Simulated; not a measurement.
A trace of molecular dynamics of a periodic cell of 29 atoms, HfMg12Cl4O12 (surface MgO(111), adsorbate HfCl4).

Theory: DFT PBEsol, scalar-relativistic, plane waves, PAW. Settings: accuracy low, PAW set soft_1, cutoff 420 eV, k mesh 2x2x1, fermi-dirac smearing 0.05 eV, no spin polarisation.

```yaml
ensemble: NVT, Nosé–Hoover chain
set_temperature: 300 K
thermostat: time constant 50 fs, chain length 1
atoms_held: 1 to 8
seed: 199618
```

```csv
time (fs),T (K),potential energy less start (eV),conserved less start (meV/atom)
0,300,0.000,0.00
9,196,0.284,0.05
18,102,0.549,0.08
27,172,0.382,0.04
36,214,0.318,0.03
45,169,0.500,0.06
54,151,0.607,0.06
63,179,0.608,0.06
72,203,0.644,0.07
81,243,0.669,0.07
90,246,0.818,0.08
99,240,0.991,0.12
108,384,0.805,0.09
117,509,0.759,0.08
126,448,1.186,0.16
135,465,1.331,0.16
144,554,1.259,0.12
153,513,1.479,0.18
162,512,1.514,0.14
171,451,1.654,0.17
180,408,1.709,0.17
189,435,1.546,0.14
198,420,1.461,0.14
207,404,1.360,0.14
216,377,1.266,0.12
225,367,1.125,0.11
```

Question: Can this run be trusted? Judge the integration.

Answer: The conserved energy stayed within 0.18 meV per atom of its start (net change 0.11 meV per atom), so the integration is sound. The mean temperature of the second half is 51 % above the set value. A run of 0.23 ps of so small a system gives no equilibrium averages. Limits of this set-up: coarse k mesh, thin slab, slab without dipole correction, no dispersion correction for a molecule that may bind weakly, PAW files made for another functional, low accuracy level. The time step was 1.5 fs.

The run took 14 min on 2 threads of Intel(R) Xeon(R) Platinum 8488C (Sapphire Rapids) (shared host), peak memory 1.6 GiB.
